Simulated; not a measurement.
# LiPS3: one candidate structure

Where does LiPS3 go from the start given, rhombohedral perovskite type (R-3c, No. 167)?

Computed with an electronic-structure code (DFT PBE, scalar-relativistic, plane waves, PAW, unless a step's input says otherwise).

## Step 1: The structure to begin with

The structure is trigonal, space group R-3c (No. 167). The conventional cell has a = 6.399 Å, b = 6.399 Å, c = 15.640 Å, α = 90.00°, β = 90.00°, γ = 120.00°. Li (site symmetry 32) is surrounded by 12 S at 3.04 to 3.36 Å. P (site symmetry -3) has 6 S at 2.27 Å as nearest neighbours. 

Structure file:

```xyz
10
Lattice="3.1995 1.8473 5.2132 -3.1995 1.8473 5.2132 0.0000 -3.6945 5.2132" Properties=species:S:1:pos:R:3 pbc="T T T"
Li    0.0000    0.0000   11.7296
Li    0.0000    0.0000    3.9099
P     0.0000    0.0000    7.8198
P     0.0000    0.0000    0.0000
S    -0.1600   -1.8473    6.5165
S    -1.5198    1.0622    6.5165
S     0.1600    1.8473    9.1230
S    -1.6798   -0.7851    9.1230
S     1.5198   -1.0622    9.1230
S     1.6798    0.7851    6.5165
```

This is candidate A: rhombohedral perovskite type (R-3c, No. 167).

## Step 2: Probe: one point at the start (candidate A)

File input.yaml:

```yaml
crystal:
  lattice:
    - [3.1995316915, 1.8472504833, 5.2131673084]
    - [-3.1995316915, 1.8472504833, 5.2131673084]
    - [0.0, -3.6945009668, 5.2131673084]
  atoms:
    - { symbol: Li, position: [0.75, 0.75, 0.75] }
    - { symbol: Li, position: [0.25, 0.25, 0.25] }
    - { symbol: P, position: [0.5, 0.5, 0.5] }
    - { symbol: P, position: [0.0, 0.0, 0.0] }
    - { symbol: S, position: [0.225, 0.275, 0.75] }
    - { symbol: S, position: [0.275, 0.75, 0.225] }
    - { symbol: S, position: [0.775, 0.725, 0.25] }
    - { symbol: S, position: [0.25, 0.775, 0.725] }
    - { symbol: S, position: [0.725, 0.25, 0.775] }
    - { symbol: S, position: [0.75, 0.225, 0.275] }
basis:
  ecutwfc: 420
kpoints:
  mp_grid: { grid: [6, 6, 6] }
hamiltonian:
  xc: pbe
scf:
  occupations: { method: gaussian, width: 0.1 }
  lower_state_search: "off"
output:
  forces: true
  stress: true
  eigenvalues: true
```

On the command line:

```sh
$ dft run input.yaml --threads 1 --pin off --max-ram 2560MiB --backend cpu --events-out ev --progress --plain --runs-dir out
```

The log of the run (excerpt; [...] marks lines left out):

```text
Warning: RAYON_NUM_THREADS=1 ignored (pool sized by the plan → 1); use --threads N
[...]
Pseudopotentials: kind: paw
Pseudopotential: Li, paw, valence charge 3, recommended cutoff 420 eV (normal), Li.paw
Pseudopotential: P, paw, valence charge 5, recommended cutoff 420 eV (normal), P.paw
Pseudopotential: S, paw, valence charge 6, recommended cutoff 420 eV (normal), S.paw
Functional definition: PBE
[...]
Crystal: 10 atoms, lattice volume = 184.869 Å³
Basis set: ecut = 420 eV, 3683 PW (Γ), exchange–correlation on 90×90×90 points (8 copies of the dense FFT grid, shifted against one another)
Bands: 36, of which v1, the nominal top of the filled ones, is band 26 counted from 1 (25 counted from 0)
Symmetry: 12 space group operations
Space group: R-3c (ITA 167), of the structure as read, at distance tolerance 5.7e-5 Å
k-points: 32 of 216
[...]
SCF iter   1: F=—  HF=-7332.649780 eV  |F-HF|=—  |Δ(HF+E_count)|=         —  Δρ=3.28e-3  dr2=1.59e-2  ethr=1.77e-3  ⟨swp⟩=8.9  Hψ=6584  notcnv=0  defer=23
[...]
SCF iter   7: F=-7332.648339 eV  HF=-7332.648339 eV  |F-HF|=3.07e-10  |Δ(HF+E_count)|=   2.22e-7  Δρ=3.24e-6  dr2=2.38e-8  ethr=1.92e-10  ⟨swp⟩=11.8  Hψ=6071  notcnv=0
[...]
SCF converged after 7 iterations
Free energy (F): -7332.648339 eV
[...]
E sigma→0 (E₀):  -7332.635746 eV
Entropy (-TS):   -0.025187 eV (-2.519 meV/atom)
Fermi energy:    5.386001 eV
[...]
--- Forces (eV/Å), atoms counted from 1 ---
  atom   1  Li     0.00000000     0.00000000    -0.00000000
  atom   2  Li    -0.00000000    -0.00000000     0.00000000
  atom   3  P      0.00000000     0.00000000     0.00000000
  atom   4  P      0.00000000     0.00000000    -0.00000000
  atom   5  S     -0.38844437     0.00000000    -0.00000000
  atom   6  S      0.19422218     0.33640269     0.00000000
  atom   7  S      0.38844437    -0.00000000     0.00000000
  atom   8  S     -0.19422218     0.33640269     0.00000000
[...]
--- Stress (GPa, compression-positive) ---
        1.607422      -0.000000       0.000000
       -0.000000       1.607422       0.000000
        0.000000       0.000000       1.514913
  P = ⅓ Tr σ = 1.5766 GPa (15.766 kbar)
--- Band table (eV; the first three rows and the last of 32) ---
[...]
```

Run time: 13 s. Hardware: 1 thread of Arm Neoverse V1, shared host; peak memory 0.49 GiB.

The probe gives pressure 1.6 GPa, largest force 0.39 eV/Å, gap on this mesh none (metal).

## Step 3: Relaxing cell and atoms (candidate A)

input.yaml: that of step 2 with these lines changed.

```diff
@@ -24,3 +24,2 @@
   occupations: { method: gaussian, width: 0.1 }
-  lower_state_search: "off"
 output:
@@ -29 +28,6 @@
   eigenvalues: true
+relax:
+  adjacent_minimum: "off"
+  f_tol: 0.01
+  max_steps: 80
+  cell: { stress_tol: 0.05 }
```

On the command line:

```sh
$ dft run input.yaml --threads 1 --pin off --max-ram 2560MiB --backend cpu --events-out ev --progress --plain --runs-dir out
```

The log of the run:

```text
Warning: RAYON_NUM_THREADS=1 ignored (pool sized by the plan → 1); use --threads N
Engine: dft, aarch64-unknown-linux-gnu
[... 5 set-up lines as earlier in the session ...]
  parameter kappa = 0.804
  parameter beta = 0.06672455060314922
  exchange = pbe_x(kappa = kappa, mu = beta*pi^2/3)
  correlation = pbe_c(beta = beta)
Crystal: 10 atoms, lattice volume = 184.869 Å³
Basis set: ecut = 420 eV, 3683 PW (Γ), exchange–correlation on 90×90×90 points (8 copies of the dense FFT grid, shifted against one another)
Bands: 36, of which v1, the nominal top of the filled ones, is band 26 counted from 1 (25 counted from 0)
[... 2 set-up lines as earlier in the session ...]
k-points: 32 of 216
Non-local potential: Li, projectors of the file, l = 0: 3, l = 1: 2, l = 2: 1
Non-local potential: P, projectors of the file, l = 0: 2, l = 1: 2, l = 2: 2
Non-local potential: S, projectors of the file, l = 0: 2, l = 1: 2, l = 2: 2
PAW form: soft (Blöchl's): semilocal exchange-correlation on the pseudo side does not see the compensation charge
PAW one-centre angular grid: Li, 110 points (default); XC on 64 Gauss nodes
PAW one-centre angular grid: P, 110 points (default); XC on 64 Gauss nodes
PAW one-centre angular grid: S, 110 points (default); XC on 64 Gauss nodes
Initial density: superposition of atomic densities (neutral atoms: chi_scale 0, normalization atom), corrected by the library's trained network
Initial wavefunctions: pseudopotential atomic-orbital guess
Functional: x = pbe(κ = 0.804, μ = 0.2195149727645171), c = pbe(β = 0.06672455060314922)
SCF iter   1: F=—  HF=-7332.649781 eV  |F-HF|=—  |Δ(HF+E_count)|=         —  Δρ=3.28e-3  dr2=1.59e-2  ethr=1.77e-3  ⟨swp⟩=8.9  Hψ=6584  notcnv=0  defer=23
preconditioner: auto → Kerker (q_TF=auto, 2.208 Å⁻¹)  [metal: Δε(μ)=0.076 eV  Ē_g=9.648 eV  σ=0.100 eV  W_gap=0.40  n_scr=26 (ndim 8)  ℏωp=18.9 eV  f_vac=0.000  D(μ)=5.07/eV (n_scr^D=26)]
SCF iter   2: F=—  HF=-7332.647815 eV  |F-HF|=—  |Δ(HF+E_count)|=   1.97e-3  Δρ=2.01e-3  dr2=6.56e-3  ethr=3.06e-5  ⟨swp⟩=2.1  Hψ=1847  notcnv=0  defer=36
SCF iter   3: F=—  HF=-7332.648361 eV  |F-HF|=—  |Δ(HF+E_count)|=   5.46e-4  Δρ=4.58e-4  dr2=5.88e-4  ethr=1.26e-5  ⟨swp⟩=2.0  Hψ=1668  notcnv=0  defer=36
SCF iter   4: F=—  HF=-7332.648285 eV  |F-HF|=—  |Δ(HF+E_count)|=   7.57e-5  Δρ=1.92e-4  dr2=1.87e-4  ethr=1.13e-6  ⟨swp⟩=2.1  Hψ=1535  notcnv=0  defer=36
SCF iter   5: F=—  HF=-7332.648266 eV  |F-HF|=—  |Δ(HF+E_count)|=   1.92e-5  Δρ=5.11e-5  dr2=1.04e-5  ethr=3.60e-7  ⟨swp⟩=2.5  Hψ=1749  notcnv=0  defer=36
SCF iter   6: F=—  HF=-7332.648339 eV  |F-HF|=—  |Δ(HF+E_count)|=   7.34e-5  Δρ=1.52e-5  dr2=6.66e-7  ethr=1.99e-8  ⟨swp⟩=2.4  Hψ=1880  notcnv=0  defer=36
SCF iter   7: F=-7332.648339 eV  HF=-7332.648339 eV  |F-HF|=4.50e-10  |Δ(HF+E_count)|=   2.21e-7  Δρ=3.25e-6  dr2=2.39e-8  ethr=1.92e-10  ⟨swp⟩=11.8  Hψ=6064  notcnv=0
SCF 1 converged in 7 iterations: F = -7332.648339 eV  dr2 = 2.39e-8
relax step   1: F+E_penalty+E_count = -7332.64833922 eV  Δ(F+E_penalty+E_count) = +0.000e0 eV  max|allowed force component| = 3.884e-1 eV/Å  Δτ_max = 0.0000 Å  P = +1.577 GPa  Ω = 184.869 Å³  (7 SCF iters, dr2 threshold 1.00e-7 eV, accepted)
Crystal: 10 atoms, lattice volume = 186.133 Å³
Basis set: ecut = 420 eV, 3695 PW (Γ), exchange–correlation on 90×90×90 points (8 copies of the dense FFT grid, shifted against one another)
Initial density: handed on by an earlier stage of this run
Initial wavefunctions: those handed on with the density
iter 1 solved again at ethr=8.02e-5 eV; its pass at ethr=3.10e-3 eV (dr2=4.17e-2 eV) is discarded
SCF iter   1: F=—  HF=-7332.987665 eV  |F-HF|=—  |Δ(HF+E_count)|=         —  Δρ=5.31e-3  dr2=3.91e-2  ethr=8.02e-5  ⟨swp⟩=2.4  Hψ=6802  notcnv=0
preconditioner: auto → Kerker (q_TF=auto, 2.206 Å⁻¹)  [metal: Δε(μ)=0.043 eV  Ē_g=9.604 eV  σ=0.100 eV  W_gap=0.23  n_scr=26 (ndim 8)  ℏωp=18.9 eV  f_vac=0.000  D(μ)=4.54/eV (n_scr^D=26)]
SCF iter   2: F=—  HF=-7332.983596 eV  |F-HF|=—  |Δ(HF+E_count)|=   4.07e-3  Δρ=3.07e-3  dr2=1.55e-2  ethr=7.52e-5  ⟨swp⟩=1.1  Hψ=1155  notcnv=0
SCF iter   3: F=—  HF=-7332.981977 eV  |F-HF|=—  |Δ(HF+E_count)|=   1.62e-3  Δρ=4.96e-4  dr2=5.78e-4  ethr=2.98e-5  ⟨swp⟩=2.4  Hψ=1674  notcnv=0
SCF iter   4: F=—  HF=-7332.982230 eV  |F-HF|=—  |Δ(HF+E_count)|=   2.53e-4  Δρ=1.37e-4  dr2=7.47e-5  ethr=1.11e-6  ⟨swp⟩=2.2  Hψ=1762  notcnv=0
SCF iter   5: F=—  HF=-7332.982216 eV  |F-HF|=—  |Δ(HF+E_count)|=   1.35e-5  Δρ=5.21e-5  dr2=1.18e-5  ethr=1.44e-7  ⟨swp⟩=2.2  Hψ=1646  notcnv=0
SCF iter   6: F=-7332.982216 eV  HF=-7332.982216 eV  |F-HF|=3.61e-7  |Δ(HF+E_count)|=   7.48e-7  Δρ=1.54e-5  dr2=6.58e-7  ethr=1.92e-9  ⟨swp⟩=7.0  Hψ=6317  notcnv=0
SCF 2 converged in 6 iterations: F = -7332.982216 eV  dr2 = 6.58e-7
relax step   2: F+E_penalty+E_count = -7332.98221599 eV  Δ(F+E_penalty+E_count) = -3.339e-1 eV  max|allowed force component| = 5.462e-1 eV/Å  Δτ_max = 0.1130 Å  P = +0.228 GPa  Ω = 186.133 Å³  energy of the carried Pulay correction = -7.052e-5 eV  (6 SCF iters, dr2 threshold 1.00e-6 eV, accepted)
Crystal: 10 atoms, lattice volume = 188.171 Å³
iter 1 solved again at ethr=3.48e-4 eV; its pass at ethr=3.10e-3 eV (dr2=1.81e-1 eV) is discarded
SCF iter   1: F=—  HF=-7333.672800 eV  |F-HF|=—  |Δ(HF+E_count)|=         —  Δρ=9.52e-3  dr2=1.57e-1  ethr=3.48e-4  ⟨swp⟩=2.2  Hψ=7298  notcnv=0
preconditioner: auto → Kerker (q_TF=auto, 2.202 Å⁻¹)  [metal: Δε(μ)=0.005 eV  Ē_g=9.443 eV  σ=0.100 eV  W_gap=0.03  n_scr=26 (ndim 8)  ℏωp=18.8 eV  f_vac=0.000  D(μ)=5.82/eV (n_scr^D=50)]
SCF iter   2: F=—  HF=-7333.653043 eV  |F-HF|=—  |Δ(HF+E_count)|=   1.98e-2  Δρ=5.53e-3  dr2=6.52e-2  ethr=3.02e-4  ⟨swp⟩=1.1  Hψ=1165  notcnv=0
SCF iter   3: F=—  HF=-7333.641947 eV  |F-HF|=—  |Δ(HF+E_count)|=   1.11e-2  Δρ=9.50e-4  dr2=2.46e-3  ethr=1.25e-4  ⟨swp⟩=2.2  Hψ=1645  notcnv=0
SCF iter   4: F=—  HF=-7333.642220 eV  |F-HF|=—  |Δ(HF+E_count)|=   2.74e-4  Δρ=2.95e-4  dr2=4.03e-4  ethr=4.73e-6  ⟨swp⟩=2.5  Hψ=1973  notcnv=0
SCF iter   5: F=—  HF=-7333.642214 eV  |F-HF|=—  |Δ(HF+E_count)|=   6.87e-6  Δρ=1.04e-4  dr2=4.08e-5  ethr=7.74e-7  ⟨swp⟩=2.1  Hψ=1560  notcnv=0
SCF iter   6: F=—  HF=-7333.642218 eV  |F-HF|=—  |Δ(HF+E_count)|=   4.02e-6  Δρ=2.72e-5  dr2=1.75e-6  ethr=7.84e-8  ⟨swp⟩=2.2  Hψ=1762  notcnv=0
SCF iter   7: F=-7333.642219 eV  HF=-7333.642219 eV  |F-HF|=4.41e-8  |Δ(HF+E_count)|=   1.70e-6  Δρ=4.88e-6  dr2=4.53e-8  ethr=1.92e-9  ⟨swp⟩=9.1  Hψ=5518  notcnv=0
SCF 3 converged in 7 iterations: F = -7333.642219 eV  dr2 = 4.53e-8
relax step   3: F+E_penalty+E_count = -7333.64221933 eV  Δ(F+E_penalty+E_count) = -6.600e-1 eV  max|allowed force component| = 5.346e-1 eV/Å  Δτ_max = 0.1950 Å  P = -2.755 GPa  Ω = 188.171 Å³  energy of the carried Pulay correction = -1.832e-4 eV  (7 SCF iters, dr2 threshold 1.00e-6 eV, accepted)
[... 12 lines left out ...]
relax step   4: F+E_penalty+E_count = -7334.15356099 eV  Δ(F+E_penalty+E_count) = -5.113e-1 eV  max|allowed force component| = 1.454e-1 eV/Å  Δτ_max = 0.1954 Å  P = -4.835 GPa  Ω = 186.193 Å³  energy of the carried Pulay correction = -7.387e-5 eV  (7 SCF iters, dr2 threshold 1.00e-6 eV, accepted)
[... 12 lines left out ...]
relax step   5: F+E_penalty+E_count = -7334.30248836 eV  Δ(F+E_penalty+E_count) = -1.489e-1 eV  max|allowed force component| = 6.590e-1 eV/Å  Δτ_max = 0.1904 Å  P = -1.671 GPa  Ω = 170.204 Å³  energy of the carried Pulay correction = +8.551e-4 eV  (7 SCF iters, dr2 threshold 1.00e-6 eV, accepted)
[... 11 lines left out ...]
relax step   6: F+E_penalty+E_count = -7334.53114235 eV  Δ(F+E_penalty+E_count) = -2.287e-1 eV  max|allowed force component| = 1.518e-2 eV/Å  Δτ_max = 0.1055 Å  P = +0.137 GPa  Ω = 167.106 Å³  energy of the carried Pulay correction = +1.045e-3 eV  (6 SCF iters, dr2 threshold 1.00e-6 eV, accepted)
[... 12 lines left out ...]
relax step   7: F+E_penalty+E_count = -7334.53144924 eV  Δ(F+E_penalty+E_count) = -3.069e-4 eV  max|allowed force component| = 2.211e-3 eV/Å  Δτ_max = 0.0035 Å  P = -0.040 GPa  Ω = 167.636 Å³  energy of the carried Pulay correction = +1.012e-3 eV  (6 SCF iters, dr2 threshold 5.28e-8 eV, accepted)
Initial wavefunctions: pseudopotential atomic-orbital guess (no wavefunctions were taken with the density)
iter 1 solved again at ethr=1.56e-6 eV; its pass at ethr=3.10e-3 eV (dr2=8.10e-4 eV) is discarded
SCF iter   1: F=—  HF=-7334.530788 eV  |F-HF|=—  |Δ(HF+E_count)|=         —  Δρ=3.01e-5  dr2=1.48e-7  ethr=1.56e-6  ⟨swp⟩=3.4  Hψ=9405  notcnv=0
eigensolver tolerance schedule: the retry pair's looser diagonalisation over-reported the residual by 5458.54 of it (diagonalisation noise at an unbounded share of the residual, at the tolerance the schedule requests for it); recorded, not acted on — ethr = c·dr2/N_el stays at c = 1.0e-1
preconditioner: auto → Kerker (q_TF=auto, 2.245 Å⁻¹)  [metal: Δε(μ)=0.041 eV  Ē_g=9.713 eV  σ=0.100 eV  W_gap=0.22  n_scr=26 (ndim 8)  ℏωp=19.9 eV  f_vac=0.000  D(μ)=1.97/eV (n_scr^D=14)]
SCF iter   2: F=—  HF=-7334.530850 eV  |F-HF|=—  |Δ(HF+E_count)|=   6.19e-5  Δρ=1.59e-5  dr2=3.72e-8  ethr=2.85e-10  ⟨swp⟩=3.8  Hψ=2841  notcnv=0
SCF iter   3: F=—  HF=-7334.530850 eV  |F-HF|=—  |Δ(HF+E_count)|=   3.60e-7  Δρ=2.24e-6  dr2=1.16e-9  ethr=7.16e-11  ⟨swp⟩=2.0  Hψ=1923  notcnv=0
SCF iter   4: F=—  HF=-7334.530850 eV  |F-HF|=—  |Δ(HF+E_count)|=   6.84e-9  Δρ=4.59e-7  dr2=1.84e-10  ethr=2.23e-12  ⟨swp⟩=2.0  Hψ=1927  notcnv=0
iter 5 did not close the SCF: its close was put off for the readings that it lacked (scf_convergence_deferred on its scf_iter line)
SCF iter   5: F=-7334.530850 eV  HF=-7334.530850 eV  |F-HF|=9.09e-13  |Δ(HF+E_count)|=  2.18e-11  Δρ=4.42e-8  dr2=3.65e-12  ethr=1.00e-12  ⟨swp⟩=1.1  Hψ=1168  notcnv=0
SCF iter   6: F=-7334.530850 eV  HF=-7334.530850 eV  |F-HF|=1.82e-12  |Δ(HF+E_count)|=  1.82e-12  Δρ=2.45e-8  dr2=9.78e-13  ethr=1.00e-12  ⟨swp⟩=4.5  Hψ=4455  notcnv=0
SCF 8 converged in 6 iterations: F = -7334.530850 eV  dr2 = 9.78e-13
relax step   8: F+E_penalty+E_count = -7334.53085030 eV  Δ(F+E_penalty+E_count) = +5.989e-4 eV  max|allowed force component| = 2.180e-3 eV/Å  Δτ_max = 0.0000 Å  P = -0.044 GPa  Ω = 167.636 Å³  stress off target by 4.86e-2 GPa  SCF on the basis re-selected at this cell (its energy is not comparable with the rows above)  (6 SCF iters)
basis re-selected at this cell: Δ(F+E_penalty+E_count) = +5.989e-4 eV, ΔP = -0.004 GPa vs the last step (what re-selecting the basis moved, of the pressure what is left beyond the Pulay correction that the steps carried, after the strain that the cell walked since its last selection, with what the two solves' SCF thresholds leave and, on support functions, any second-order correction that the steps lacked; it is no measure of the basis error at this ecutwfc). This SCF's stress stands 4.86e-2 GPa from its target on what of the cell is left free (relax.cell.stress_tol is 5.00e-2 GPa) and its largest allowed force component is 2.18e-3 eV/Å (relax.f_tol is 1.00e-2 eV/Å): within both
SCF converged after 6 iterations
Free energy (F): -7334.530850 eV
Harris-Foulkes:  -7334.530850 eV  (|F-HF|=1.82e-12)
Internal energy: -7334.520991 eV  (E = F + TS)
E sigma→0 (E₀):  -7334.525920 eV
Entropy (-TS):   -0.009860 eV (-0.986 meV/atom)
Fermi energy:    6.504946 eV
--- Per-component energies (eV) ---
  E_band       = -138.859382
  E_kinetic    = 826.914091
  E_local      = -931.504074  (includes V_loc(G=0)·N_el)
  E_nonlocal   = 169.624105
  E_hartree    = 270.233122
  E_xc         = -727.532710
  E_vxc        = -674.833022  (∫ρ·V_xc dr)
  E_paw        = -4781.373491  (= ΣΔE_a)
  E_vpaw       = -69.526772  (= ΣTr[D̂ρ^β])
  E_aug_tail   = 0.000049  (compensation charges beyond the density's cutoff)
  E_ewald      = -2160.882082
  E_smearing   = -0.009860  (= −TS)
  E_closure    = -0.000000  (closes the sum)
  Σ components = -7334.530850   (vs F -7334.530850, Δ=0.00e0)
--- Forces (eV/Å), atoms counted from 1 ---
  atom   1  Li     0.00000000     0.00000000     0.00000000
  atom   2  Li    -0.00000000    -0.00000000    -0.00000000
  atom   3  P      0.00000000     0.00000000     0.00000000
  atom   4  P      0.00000000     0.00000000     0.00000000
  atom   5  S      0.00218017     0.00000000    -0.00000000
  atom   6  S     -0.00109008    -0.00188808    -0.00000000
  atom   7  S     -0.00218017    -0.00000000     0.00000000
  atom   8  S      0.00109008    -0.00188808    -0.00000000
  atom   9  S      0.00109008     0.00188808     0.00000000
  atom  10  S     -0.00109008     0.00188808     0.00000000
  max |Σ_I F_I| component: 4.25e-17 eV/Å
--- Stress (GPa, compression-positive) ---
       -0.041576       0.000000       0.000000
        0.000000      -0.041576       0.000000
        0.000000       0.000000      -0.048595
  P = ⅓ Tr σ = -0.0439 GPa (-0.439 kbar)
--- Band table (eV; the first three rows and the last of 32) ---
  k-point 0: bands = ["-38.8576", "-38.8574", "-9.5068", "-6.5108", "-6.5108", "-6.2755", "-5.8160", "-5.4023", "-5.4023", "-0.8246", "-0.8246", "-0.5734", "0.1184", "1.9702", "1.9702", "2.0958", "3.0372", "4.3207", "4.3207", "4.6446", "4.6446", "5.8532", "5.8532", "6.2068", "6.2068", "6.7792", "6.8918", "7.8835", "8.4348", "8.4348", "9.6447", "11.3866", "11.8100", "12.1858", "12.2848", "12.2848"]
  k-point 1: bands = ["-38.8576", "-38.8574", "-9.4067", "-7.2302", "-6.4659", "-5.9111", "-5.5504", "-5.4413", "-5.3625", "-1.7207", "-0.5605", "0.0583", "0.5644", "2.0856", "2.2096", "2.2633", "2.8311", "3.4732", "4.0772", "4.7391", "4.9286", "5.3123", "5.6534", "6.2773", "6.3427", "6.5672", "6.9745", "7.7836", "8.3447", "8.5539", "10.1100", "11.4709", "11.5494", "11.9045", "11.9494", "12.0490"]
  k-point 2: bands = ["-38.8576", "-38.8575", "-9.1105", "-7.9914", "-6.3304", "-5.8839", "-5.7243", "-5.5423", "-4.5109", "-2.6840", "0.1270", "0.4603", "1.6250", "1.9877", "2.2683", "2.4062", "2.9222", "2.9599", "3.9923", "4.2405", "4.4533", "4.7625", "5.3244", "6.0520", "6.3371", "6.3611", "6.9302", "7.1933", "9.0636", "9.2205", "10.4542", "10.9915", "11.4380", "11.4985", "11.6659", "12.4284"]
  k-point 31: bands = ["-38.8575", "-38.8575", "-8.5329", "-8.5329", "-6.0864", "-6.0864", "-6.0864", "-6.0864", "-3.2569", "-3.2569", "1.1089", "1.1089", "1.1089", "1.1089", "3.0281", "3.0281", "3.6437", "3.6437", "3.8894", "3.8894", "3.8894", "3.8894", "5.5842", "5.5842", "5.5842", "5.5842", "6.4362", "6.4362", "10.0918", "10.0918", "10.0918", "10.0918", "11.2498", "11.2498", "12.2527", "12.2527"]
--- Relaxed structure (7 steps of the walk, 7 accepted, 1 SCFs on fresh bases) ---
  F+E_penalty+E_count = -7334.53085030 eV   max|allowed force component| = 2.180e-3 eV/Å   (the final SCF, on the basis selected at the relaxed cell)
  cell:  # Å, volume = 167.6364 Å³
    - [3.1541745506733005, 1.821063525871195, 4.864141189409161]
    - [-3.1541745506733005, 1.821063525871195, 4.864141189409161]
    - [-1.7344975895318362e-33, -3.6421270518356956, 4.864141189374229]
  atoms:
    - { symbol: Li, position: [0.7499999999999999, 0.7499999999999999, 0.7499999999999998] }
    - { symbol: Li, position: [0.24999999999999997, 0.24999999999999997, 0.24999999999999992] }
    - { symbol: P, position: [0.49999999999999994, 0.49999999999999994, 0.49999999999999983] }
    - { symbol: P, position: [-7.344517839469876e-19, 1.0005255997355963e-18, -2.660738158155367e-19] }
    - { symbol: S, position: [0.1336226948293462, 0.36637730517065387, 0.7499999999999999] }
    - { symbol: S, position: [0.3663773051706539, 0.75, 0.13362269482934613] }
    - { symbol: S, position: [0.8663773051706538, 0.6336226948293461, 0.24999999999999978] }
    - { symbol: S, position: [0.24999999999999994, 0.8663773051706538, 0.633622694829346] }
    - { symbol: S, position: [0.633622694829346, 0.25, 0.8663773051706536] }
    - { symbol: S, position: [0.75, 0.1336226948293462, 0.3663773051706538] }
```

Wall time 1.8 min (1 thread of Arm Neoverse V1, shared host); peak memory 0.51 GiB.

The steps of the relaxation:

| step | E - E(step 1) (eV/cell) | largest force component (eV/Å) | pressure (GPa) | volume (Å³) |
| --- | --- | --- | --- | --- |
| 1 | 0.0000 | 0.3884 | 1.58 | 184.87 |
| 2 | -0.3339 | 0.5462 | 0.23 | 186.13 |
| 3 | -0.9939 | 0.5346 | -2.75 | 188.17 |
| 4 | -1.5052 | 0.1454 | -4.83 | 186.19 |
| 5 | -1.6541 | 0.6590 | -1.67 | 170.20 |
| 6 | -1.8828 | 0.0152 | 0.14 | 167.11 |
| 7 | -1.8831 | 0.0022 | -0.04 | 167.64 |
| 8 | -1.8825 | 0.0022 | -0.04 | 167.64 |

Step 1 is the start. Step 8 repeats the geometry before it on a plane-wave basis chosen anew for that cell, so its energy need not be comparable with the rows above.

Lengths and angles in the start's conventional setting:

|  | before | after | change |
| --- | --- | --- | --- |
| a (Å) | 6.399 | 6.308 | -1.4 % |
| b (Å) | 6.399 | 6.308 | -1.4 % |
| c (Å) | 15.640 | 14.592 | -6.7 % |
| volume (Å³/atom) | 18.49 | 16.76 | -9.3 % |
| shortest distance (Å) | 2.266 | 2.310 | +1.9 % |
| space group (0.01 Å) | R-3c | R-3c | same |

The run keeps the 12 symmetry operations of the start, so it could not have lowered the symmetry.

[end of part 1 of 2]
